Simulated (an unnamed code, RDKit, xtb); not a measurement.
**C5H6NOP: ranking a sample of isomers**

A sample of isomers of C5H6NOP is drawn. Aim: find which of them has the lowest free energy at 298.15 K, then its properties. The sample is small against all isomers, and the most stable one of this formula need not be in it.

Plan: many cheap relaxations first (GFN2-xTB), then density-functional screening, relaxation at PBE-D3(BJ)/def2-SVP, vibrations (at GFN2-xTB) and a final energy. The numbers are computed, not measured.

### Step 1. Candidates

Isomers were taken from a list of plausible structures; this is a sample, not all of them. That gives 10 candidates.

| label | SMILES | spin |
| --- | --- | --- |
| c076 | Nc1cccc(O)p1 | singlet |
| c224 | Nc1ccpcc1O | singlet |
| c501 | Nc1ccc(O)pc1 | singlet |
| c515 | Nc1cpcc(O)c1 | singlet |
| c522 | Nc1ccpc(O)c1 | singlet |
| c603 | Nc1cccpc1O | singlet |
| c605 | Nc1ccc(O)cp1 | singlet |
| c622 | Nc1cpccc1O | singlet |
| c739 | Nc1pcccc1O | singlet |
| c805 | Nc1cc(O)ccp1 | singlet |

Candidates are built by distance geometry, with a force field where one applies, in up to four conformers (letters a to d).

### Step 2. Search with GFN2-xTB

All 10 starts are relaxed the same way. One of them, c805a (taken from a list of positional isomers, embedded by distance geometry and MMFF94), in full:

Input file start.xyz:

```xyz
14
c805a
C     -1.554505     0.692664     1.791561
C     -0.544302     1.136302     0.936504
C      0.325166     0.336709     0.241565
C      0.425761    -1.094129     0.402636
C     -0.357546    -1.812876     1.177140
N     -2.448278     1.519384     2.446358
O      1.238098     0.901259    -0.637191
P     -1.748219    -1.097347     2.236964
H     -1.886109     2.257017     3.013576
H     -2.998829     2.055058     1.714212
H     -0.517831     2.239968     0.711976
H      1.120332     1.849900    -0.615418
H      1.184529    -1.595290    -0.198398
H     -0.275182    -2.910124     1.287302
```

The run is started by

```sh
$ xtb start.xyz --gfn 2 --opt
```

What it wrote, shortened:

```text
* xtb version 6.7.1
[...]
          :  # basis functions                  44          :
[...]
          :  # electrons                        42          :
[...]
          :  Hamiltonian                  GFN2-xTB          :
[...]
          :  net charge                          0          :
          :  unpaired electrons                  0          :
[...]
   *** convergence criteria satisfied after 12 iterations ***
[...]
   *** GEOMETRY OPTIMIZATION CONVERGED AFTER 36 ITERATIONS ***
[...]
   *** convergence criteria satisfied after 3 iterations ***
[...]
         ::                     SUMMARY                     ::
         :::::::::::::::::::::::::::::::::::::::::::::::::::::
         :: total energy             -23.238736391757 Eh    ::
         :: gradient norm              0.000586898178 Eh/a0 ::
         :: HOMO-LUMO gap              2.798145275807 eV    ::
         ::.................................................::
         :: SCC energy               -23.555105687236 Eh    ::
         :: -> isotropic ES            0.029029499094 Eh    ::
         :: -> anisotropic ES          0.003194330148 Eh    ::
         :: -> anisotropic XC          0.008479536672 Eh    ::
         :: -> dispersion             -0.012141442154 Eh    ::
         :: repulsion energy           0.316369295478 Eh    ::
         :: add. restraining           0.000000000000 Eh    ::
         :: total charge              -0.000000000000 e     ::
         :::::::::::::::::::::::::::::::::::::::::::::::::::::
[...]
        21        2.0000           -0.3514239              -9.5627 (HOMO)
        22                         -0.2485939              -6.7646 (LUMO)
[...]
     #   Z          covCN         q      C6AA      α(0)
     1   6          2.826     0.061    26.634     8.456
     2   6          2.983    -0.097    30.424     9.048
     3   6          2.834     0.146    24.826     8.165
     4   6          2.980    -0.059    29.454     8.902
     5   6          2.845    -0.039    28.969     8.821
     6   7          2.744    -0.266    26.875     7.700
     7   8          1.660    -0.392    20.694     6.141
     8  15          2.126    -0.082   183.023    25.533
     9   1          0.860     0.160     1.336     1.810
    10   1          0.860     0.171     1.266     1.763
    11   1          0.925     0.017     2.786     2.610
    12   1          0.805     0.297     0.731     1.343
    13   1          0.926     0.046     2.369     2.407
    14   1          0.928     0.038     2.479     2.462
[...]
molecular dipole:
                 x           y           z       tot (Debye)
 q only:       -0.491       0.847       0.164
   full:       -0.410       1.313      -0.136       3.515
molecular quadrupole (traceless):
[...]
          | TOTAL ENERGY              -23.238736391757 Eh   |
          | GRADIENT NORM               0.000586898178 Eh/α |
          | HOMO-LUMO GAP               2.798145275807 eV   |
           -------------------------------------------------
[...]
```

### Step 3. What the search left

10 of the 10 relaxations converged. 10 distinct structures remain:

| label | start | SMILES after | spin | energy (kcal/mol) |
| --- | --- | --- | --- | --- |
| c515a | drawn | Nc1cpcc(O)c1 | singlet | 0.0 |
| c224a | drawn | Nc1ccpcc1O | singlet | 1.1 |
| c805a | drawn | Nc1cc(O)ccp1 | singlet | 1.7 |
| c522a | drawn | Nc1ccpc(O)c1 | singlet | 1.9 |
| c605a | drawn | Nc1ccc(O)cp1 | singlet | 2.6 |
| c501a | drawn | Nc1ccc(O)pc1 | singlet | 2.9 |
| c622a | drawn | Nc1cpccc1O | singlet | 3.7 |
| c739a | drawn | Nc1pcccc1O | singlet | 4.6 |
| c603a | drawn | Nc1cccpc1O | singlet | 5.3 |
| c076a | drawn | Nc1cccc(O)p1 | singlet | 11.0 |

### Step 4. Screening with a density functional

A choice of the minima (the low ones first, few conformers of a pattern, up to a cap) and the lowest that fell apart get a single point at r2SCAN-D4/def2-SVP on the tight-binding geometry, and one at HF/STO-3G for comparison. Some singlets are also tried as triplets at the same geometry (label ending in t). The first, c515a:

Input file input.yaml:

```yaml
crystal:
  periodic: [false, false, false]
  atoms:
    - {symbol: C, position_ang: [-0.103437, -0.277332, 1.682285]}
    - {symbol: C, position_ang: [0.561365, -0.850124, 0.604177]}
    - {symbol: C, position_ang: [-0.756845, 0.899734, -0.906959]}
    - {symbol: C, position_ang: [-1.314623, 1.330460, 0.287401]}
    - {symbol: C, position_ang: [-1.009272, 0.771807, 1.518819]}
    - {symbol: N, position_ang: [0.182652, -0.711611, 2.958219]}
    - {symbol: O, position_ang: [-2.209751, 2.355519, 0.203097]}
    - {symbol: P, position_ang: [0.393836, -0.377063, -1.046648]}
    - {symbol: H, position_ang: [0.633455, -1.607239, 3.043216]}
    - {symbol: H, position_ang: [-0.486182, -0.499349, 3.679641]}
    - {symbol: H, position_ang: [1.248822, -1.661002, 0.810514]}
    - {symbol: H, position_ang: [-1.069944, 1.407293, -1.807892]}
    - {symbol: H, position_ang: [-2.530899, 2.587161, 1.082863]}
    - {symbol: H, position_ang: [-1.492287, 1.170687, 2.403788]}
basis:
  gaussian:
    orbitals: def2-SVP
output:
  orbitals: {seedname: orbitals}
scf:
  lower_state_search: "off"
hamiltonian:
  xc: {name: r2SCAN}
  dispersion: d4
total_charge: 0
```

The run is started by

```sh
$ dft run input.yaml --threads 2 --pin off --max-ram 5220MiB --events-out events.jsonl --progress --plain --runs-dir runs
```

What it wrote, shortened:

```text
Warning: RAYON_NUM_THREADS=2 ignored (pool sized by the plan → 2); use --threads N
Functional definition: r2SCAN
  name "r2SCAN"
[...]
1660 factors; their error is unknown
[...]
mean field -18093.29647689 eV, -664.9163814490 hartree, gradient 4.9e-6 eV, S^2 0.000000; 0 other end points of the search recorded, 0 dependent functions left out
reference -18093.29648701 eV, -664.9163818207 hartree; 33, 33 occupied and 113, 113 virtual orbitals, 1660 factors
Total energy: -18093.40788558 eV, -664.9204756427 hartree
Checks for a lower state left out: stability, starts, cluster_reference, orbital_swaps, neighbouring_geometries, increment
```

It took 3.9 s on 2 threads of Arm Neoverse V2, shared host; peak memory 0.2 GiB.

Relative energies in kcal/mol, each column from its lowest structure that stays in one piece:

| label | SMILES | spin | GFN2-xTB | HF/STO-3G | r2SCAN-D4/def2-SVP |
| --- | --- | --- | --- | --- | --- |
| c224a | Nc1ccpcc1O | singlet | 1.1 | 0.8 | 0.0 |
| c515a | Nc1cpcc(O)c1 | singlet | 0.0 | 0.5 | 1.0 |
| c805a | Nc1cc(O)ccp1 | singlet | 1.7 | 0.3 | 1.6 |
| c622a | Nc1cpccc1O | singlet | 3.7 | 1.0 | 2.6 |
| c739a | Nc1pcccc1O | singlet | 4.6 | 2.0 | 3.2 |
| c522a | Nc1ccpc(O)c1 | singlet | 1.9 | 0.0 | 3.8 |
| c605a | Nc1ccc(O)cp1 | singlet | 2.6 | 2.4 | 4.6 |
| c603a | Nc1cccpc1O | singlet | 5.3 | 2.0 | 6.5 |
| c501a | Nc1ccc(O)pc1 | singlet | 2.9 | 2.3 | 7.0 |
| c076a | Nc1cccc(O)p1 | singlet | 11.0 | 7.1 | 13.2 |
| c224at | Nc1ccpcc1O | triplet | – | – | 64.9 |
| c805at | Nc1cc(O)ccp1 | triplet | – | – | 68.8 |
| c515at | Nc1cpcc(O)c1 | triplet | – | – | 71.8 |

### Step 5. Relaxing the best candidates

6 candidates are relaxed at PBE-D3(BJ)/def2-SVP (chosen among the lowest in one piece). The first, c224a:

Input file input.yaml:

```yaml
crystal:
  periodic: [false, false, false]
  atoms:
    - symbol: C
      position_ang: [-0.544217, 0.868976, 1.461728]
    - symbol: C
      position_ang: [-0.107416, 1.482183, 0.291282]
    - symbol: C
      position_ang: [0.088807, 0.827767, -0.904217]
    - symbol: C
      position_ang: [-0.696992, -1.334569, 0.400061]
    - symbol: C
      position_ang: [-0.832332, -0.510843, 1.490777]
    - symbol: N
      position_ang: [-0.643317, 1.582561, 2.634079]
    - symbol: O
      position_ang: [-1.282610, -0.997999, 2.695565]
    - symbol: P
      position_ang: [-0.165924, -0.859886, -1.184788]
    - symbol: H
      position_ang: [-1.178851, 1.142377, 3.364132]
    - symbol: H
      position_ang: [-0.740561, 2.580874, 2.554419]
    - symbol: H
      position_ang: [0.089109, 2.546870, 0.339849]
    - symbol: H
      position_ang: [0.430358, 1.408233, -1.751606]
    - symbol: H
      position_ang: [-0.949553, -2.382835, 0.525904]
    - symbol: H
      position_ang: [-1.445052, -1.944329, 2.613833]
basis:
  gaussian:
    orbitals: def2-SVP
hamiltonian:
  xc: pbe
  dispersion: d3bj
scf:
  lower_state_search: "off"
relax:
  f_tol: 0.006
```

The run is started by

```sh
$ dft run input.yaml --threads 2 --pin off --max-ram 5220MiB --events-out events.jsonl --progress --plain --runs-dir runs
```

What it wrote:

```text
Warning: RAYON_NUM_THREADS=2 ignored (pool sized by the plan → 2); use --threads N
The last accepted step is kept in runs//last_step.txt (removed where the run ends without a failure and the disk answers)
Functional definition: PBE
  name "PBE"
  parameter kappa = 0.804
  parameter beta = 0.06672455060314922
  exchange = pbe_x(kappa = kappa, mu = beta*pi^2/3)
  correlation = pbe_c(beta = beta)
these checks for a lower state are left out or cut short: stability, starts, cluster_reference, orbital_swaps, neighbouring_geometries, increment
1660 factors; their error is unknown
mean field evaluation 1: about -18065.7100 eV, gradient 8.6e1 eV
mean field evaluation 2: about -18021.1670 eV, gradient 1.5e2 eV
mean field evaluation 4: about -18082.3916 eV, gradient 2.5e1 eV
mean field evaluation 8: about -18084.2215 eV, gradient 5.0e-1 eV
mean field evaluation 16: about -18084.1303 eV, gradient 5.2e-3 eV
mean field -18084.13025867 eV, -664.5795291422 hartree, gradient 6.8e-6 eV, S^2 0.000000; 0 other end points of the search recorded, 0 dependent functions left out
the calculation of the forces begins
reference -18084.13029384 eV, -664.5795304350 hartree; 33, 33 occupied and 113, 113 virtual orbitals, 1660 factors
relax step   1: F+E_penalty+E_count = -18084.56174579 eV  Δ(F+E_penalty+E_count) = +0.000e0 eV  max|allowed force component| = 8.458e-1 eV/Å  Δτ_max = 0.0000 Å  (23 SCF iters, accepted)
these checks for a lower state are left out or cut short: stability, starts, cluster_reference, orbital_swaps, neighbouring_geometries, increment
1660 factors; their error is unknown
mean field evaluation 32: about -18084.2217 eV, gradient 2.0e-3 eV
mean field -18084.22167167 eV, -664.5828885083 hartree, gradient 1.5e-6 eV, S^2 0.000000; 0 other end points of the search recorded, 0 dependent functions left out
the calculation of the forces begins
reference -18084.22170717 eV, -664.5828898126 hartree; 33, 33 occupied and 113, 113 virtual orbitals, 1660 factors
relax step   2: F+E_penalty+E_count = -18084.65119220 eV  Δ(F+E_penalty+E_count) = -8.945e-2 eV  max|allowed force component| = 3.482e-1 eV/Å  Δτ_max = 0.0320 Å  (23 SCF iters, accepted)
these checks for a lower state are left out or cut short: stability, starts, cluster_reference, orbital_swaps, neighbouring_geometries, increment
1660 factors; their error is unknown
mean field -18084.23237974 eV, -664.5832820226 hartree, gradient 1.5e-6 eV, S^2 0.000000; 0 other end points of the search recorded, 0 dependent functions left out
the calculation of the forces begins
reference -18084.23241536 eV, -664.5832833315 hartree; 33, 33 occupied and 113, 113 virtual orbitals, 1660 factors
relax step   3: F+E_penalty+E_count = -18084.66097824 eV  Δ(F+E_penalty+E_count) = -9.786e-3 eV  max|allowed force component| = 7.245e-2 eV/Å  Δτ_max = 0.0188 Å  (23 SCF iters, accepted)
[... 5 lines left out ...]
relax step   4: F+E_penalty+E_count = -18084.66115669 eV  Δ(F+E_penalty+E_count) = -1.785e-4 eV  max|allowed force component| = 6.268e-2 eV/Å  Δτ_max = 0.0150 Å  (22 SCF iters, accepted)
[... 5 lines left out ...]
relax step   5: F+E_penalty+E_count = -18084.66166929 eV  Δ(F+E_penalty+E_count) = -5.126e-4 eV  max|allowed force component| = 2.533e-2 eV/Å  Δτ_max = 0.0073 Å  (23 SCF iters, accepted)
[... 5 lines left out ...]
relax step   6: F+E_penalty+E_count = -18084.66171329 eV  Δ(F+E_penalty+E_count) = -4.400e-5 eV  max|allowed force component| = 3.409e-2 eV/Å  Δτ_max = 0.0176 Å  (23 SCF iters, accepted)
these checks for a lower state are left out or cut short: stability, starts, cluster_reference, orbital_swaps, neighbouring_geometries, increment
1660 factors; their error is unknown
mean field evaluation 64: about -18084.3265 eV, gradient 8.1e-4 eV
mean field -18084.23320218 eV, -664.5833122465 hartree, gradient 1.6e-6 eV, S^2 0.000000; 0 other end points of the search recorded, 0 dependent functions left out
the calculation of the forces begins
reference -18084.23323778 eV, -664.5833135547 hartree; 33, 33 occupied and 113, 113 virtual orbitals, 1660 factors
relax step   7: F+E_penalty+E_count = -18084.66181483 eV  Δ(F+E_penalty+E_count) = -1.015e-4 eV  max|allowed force component| = 2.795e-3 eV/Å  Δτ_max = 0.0058 Å  (23 SCF iters, accepted)
Total energy: -18084.66185043 eV, -664.5990647793 hartree
Atom 0 at    -0.540774     0.876475     1.471514 Å, force    -0.000486     0.000674    -0.000203 eV/Å
Atom 1 at    -0.100032     1.492701     0.279931 Å, force     0.000672    -0.002166    -0.001351 eV/Å
Atom 2 at     0.094710     0.825177    -0.932182 Å, force    -0.000863     0.001183    -0.000633 eV/Å
Atom 3 at    -0.697392    -1.352740     0.383724 Å, force    -0.000145     0.000697     0.000658 eV/Å
Atom 4 at    -0.830789    -0.524174     1.494783 Å, force     0.001684    -0.001700    -0.002795 eV/Å
Atom 5 at    -0.669448     1.578243     2.650289 Å, force     0.000692     0.001264     0.001033 eV/Å
Atom 6 at    -1.264974    -0.977870     2.717496 Å, force    -0.001124    -0.000532     0.001854 eV/Å
Atom 7 at    -0.164757    -0.881070    -1.226327 Å, force     0.000760     0.000058     0.001804 eV/Å
Atom 8 at    -1.206988     1.128415     3.390863 Å, force     0.000107    -0.001111    -0.000283 eV/Å
Atom 9 at    -0.734591     2.593258     2.597774 Å, force    -0.000770     0.000551     0.000439 eV/Å
Atom 10 at     0.103250     2.577200     0.329343 Å, force     0.000702     0.001055     0.000046 eV/Å
Atom 11 at     0.444031     1.423791    -1.790418 Å, force    -0.000477    -0.000291    -0.000461 eV/Å
Atom 12 at    -0.955178    -2.419499     0.524222 Å, force    -0.000312     0.000784     0.000043 eV/Å
Atom 13 at    -1.455618    -1.930527     2.640007 Å, force    -0.000438    -0.000465    -0.000151 eV/Å
Dipole moment:    -0.285497     0.206425     0.631645 e Å
Checks for a lower state left out: stability, starts, cluster_reference, orbital_swaps, neighbouring_geometries, increment
```

Wall time 19 s (2 threads of Arm Neoverse V2, shared host); peak memory 0.2 GiB.

Energy change by step (eV): 0.0000, -0.0894, -0.0992, -0.0994, -0.0999, -0.1000, -0.1001.

After the run. Bond lengths: C1–C2 1.412 Å, C2–C3 1.397 Å, C1–C5 1.431 Å, C4–C5 1.392 Å, C1–N6 1.378 Å, C5–O7 1.375 Å, C3–P8 1.751 Å, C4–P8 1.760 Å, N6–H9 1.020 Å, N6–H10 1.018 Å, C2–H11 1.104 Å, C3–H12 1.103 Å, C4–H13 1.106 Å, O7–H14 0.975 Å. Some angles: C1–C2–C3 124.5°, C2–C1–C5 120.3°, C2–C1–N6 121.9°, C5–C1–N6 117.8°, C2–C3–P8 126.2°, C1–C5–C4 123.4°, C1–C5–O7 113.7°, C4–C5–O7 122.9°, C5–C4–P8 126.8°, C3–P8–C4 98.8°.

### Step 6. Ranking at PBE-D3(BJ)/def2-SVP

| label | spin | r2SCAN-D4/def2-SVP (kcal/mol) | PBE-D3(BJ)/def2-SVP, relaxed (kcal/mol) | time |
| --- | --- | --- | --- | --- |
| c224a | singlet | 0.0 | 0.0 | 19 s |
| c622a | singlet | 2.6 | 1.1 | 1.7 min |
| c515a | singlet | 1.0 | 1.5 | 16 s |
| c805a | singlet | 1.6 | 1.6 | 18 s |
| c739a | singlet | 3.2 | 1.9 | 32 s |
| c522a | singlet | 3.8 | 3.6 | 21 s |

c224a: Bond lengths: C1–C2 1.412 Å, C2–C3 1.397 Å, C1–C5 1.431 Å, C4–C5 1.392 Å, C1–N6 1.378 Å, C5–O7 1.375 Å, C3–P8 1.751 Å, C4–P8 1.760 Å, N6–H9 1.020 Å, N6–H10 1.018 Å, C2–H11 1.104 Å, C3–H12 1.103 Å, C4–H13 1.106 Å, O7–H14 0.975 Å. Some angles: C1–C2–C3 124.5°, C2–C1–C5 120.3°, C2–C1–N6 121.9°, C5–C1–N6 117.8°, C2–C3–P8 126.2°, C1–C5–C4 123.4°, C1–C5–O7 113.7°, C4–C5–O7 122.9°, C5–C4–P8 126.8°, C3–P8–C4 98.8°.

c622a: Bond lengths: C1–C2 1.395 Å, C3–C4 1.394 Å, C1–C5 1.427 Å, C4–C5 1.411 Å, C1–N6 1.448 Å, C5–O7 1.342 Å, C2–P8 1.759 Å, C3–P8 1.760 Å, N6–H9 1.028 Å, N6–H10 1.028 Å, C2–H11 1.105 Å, C3–H12 1.104 Å, C4–H13 1.102 Å, O7–H14 1.005 Å. Some angles: C1–C2–P8 126.2°, C2–C1–C5 123.0°, C2–C1–N6 124.9°, C5–C1–N6 112.2°, C3–C4–C5 122.7°, C4–C3–P8 126.8°, C1–C5–C4 122.2°, C1–C5–O7 117.3°, C4–C5–O7 120.5°, C2–P8–C3 99.1°.

c515a: Bond lengths: C1–C2 1.416 Å, C3–C4 1.408 Å, C1–C5 1.416 Å, C4–C5 1.407 Å, C1–N6 1.385 Å, C4–O7 1.364 Å, C2–P8 1.740 Å, C3–P8 1.739 Å, N6–H9 1.019 Å, N6–H10 1.020 Å, C2–H11 1.104 Å, C3–H12 1.102 Å, O7–H13 0.976 Å, C5–H14 1.104 Å. Some angles: C1–C2–P8 125.9°, C2–C1–C5 121.1°, C2–C1–N6 119.9°, C5–C1–N6 119.0°, C3–C4–C5 123.3°, C3–C4–O7 116.5°, C5–C4–O7 120.3°, C4–C3–P8 124.5°, C1–C5–C4 123.8°, C2–P8–C3 101.4°. A long bond or contact: C5–P8 3.174 Å.

c805a: Bond lengths: C1–C2 1.411 Å, C2–C3 1.405 Å, C3–C4 1.412 Å, C4–C5 1.392 Å, C1–N6 1.377 Å, C3–O7 1.361 Å, C1–P8 1.794 Å, C5–P8 1.752 Å, N6–H9 1.020 Å, N6–H10 1.020 Å, C2–H11 1.108 Å, O7–H12 0.976 Å, C4–H13 1.101 Å, C5–H14 1.104 Å. Some angles: C1–C2–C3 124.6°, C2–C1–N6 119.2°, C2–C1–P8 123.3°, N6–C1–P8 117.4°, C2–C3–C4 123.0°, C2–C3–O7 120.8°, C4–C3–O7 116.2°, C3–C4–C5 121.8°, C4–C5–P8 127.8°, C1–P8–C5 99.5°.

### Step 7. Are they minima? Harmonic frequencies

The lowest few go on as finalists. In this search the thermal terms come from GFN2-xTB at its own nearest minimum. The first, c224a:

Input file start.xyz:

```xyz
14
c224a
C     -0.540774     0.876475     1.471514
C     -0.100032     1.492701     0.279931
C      0.094710     0.825177    -0.932182
C     -0.697392    -1.352740     0.383724
C     -0.830789    -0.524174     1.494783
N     -0.669448     1.578243     2.650289
O     -1.264974    -0.977870     2.717496
P     -0.164757    -0.881070    -1.226327
H     -1.206988     1.128415     3.390863
H     -0.734591     2.593258     2.597774
H      0.103250     2.577200     0.329343
H      0.444031     1.423791    -1.790418
H     -0.955178    -2.419499     0.524222
H     -1.455618    -1.930527     2.640007
```

The run is started by

```sh
$ xtb start.xyz --gfn 2 --ohess tight
```

What it wrote, shortened:

```text
* xtb version 6.7.1
[...]
          :  # basis functions                  44          :
[...]
          :  # electrons                        42          :
[...]
          :  Hamiltonian                  GFN2-xTB          :
[...]
          :  net charge                          0          :
          :  unpaired electrons                  0          :
[...]
   *** convergence criteria satisfied after 13 iterations ***
[...]
   *** GEOMETRY OPTIMIZATION CONVERGED AFTER 7 ITERATIONS ***
[...]
   *** convergence criteria satisfied after 3 iterations ***
[...]
         ::                     SUMMARY                     ::
         :::::::::::::::::::::::::::::::::::::::::::::::::::::
         :: total energy             -23.239771811201 Eh    ::
         :: gradient norm              0.000373936738 Eh/a0 ::
         :: HOMO-LUMO gap              2.767440735284 eV    ::
         ::.................................................::
         :: SCC energy               -23.556400001994 Eh    ::
         :: -> isotropic ES            0.029373230748 Eh    ::
         :: -> anisotropic ES          0.002215971881 Eh    ::
         :: -> anisotropic XC          0.008186405313 Eh    ::
         :: -> dispersion             -0.012294115013 Eh    ::
         :: repulsion energy           0.316628190793 Eh    ::
         :: add. restraining           0.000000000000 Eh    ::
         :: total charge               0.000000000000 e     ::
         :::::::::::::::::::::::::::::::::::::::::::::::::::::
[...]
        21        2.0000           -0.3488789              -9.4935 (HOMO)
        22                         -0.2471774              -6.7260 (LUMO)
[...]
molecular dipole:
                 x           y           z       tot (Debye)
 q only:       -0.262       0.231       0.555
   full:       -0.522       0.342       0.891       2.765
molecular quadrupole (traceless):
[...]
          | TOTAL ENERGY              -23.239771811201 Eh   |
          | TOTAL ENTHALPY            -23.129785618979 Eh   |
          | TOTAL FREE ENERGY         -23.169955150169 Eh   |
          | GRADIENT NORM               0.000373955325 Eh/α |
[...]
```

### Step 8. Thermal terms of the finalists

As xtb prints them, at 298.15 K, with its own treatment of low modes:

| label | SMILES | spin | lowest mode (cm⁻¹) | zero-point (kcal/mol) | G − E (kcal/mol) |
| --- | --- | --- | --- | --- | --- |
| c224a | Nc1ccpcc1O | singlet | 133 | 63.7 | 43.8 |
| c622a | Nc1cpccc1O | singlet | 139 | 63.8 | 43.9 |
| c515a | Nc1cpcc(O)c1 | singlet | 171 | 63.6 | 43.7 |
| c805a | Nc1cc(O)ccp1 | singlet | 140 | 63.5 | 43.6 |
| c739a | Nc1pcccc1O | singlet | 134 | 63.8 | 43.9 |
| c522a | Nc1ccpc(O)c1 | singlet | 140 | 63.6 | 43.6 |

(Continued in part 2 of 2.)
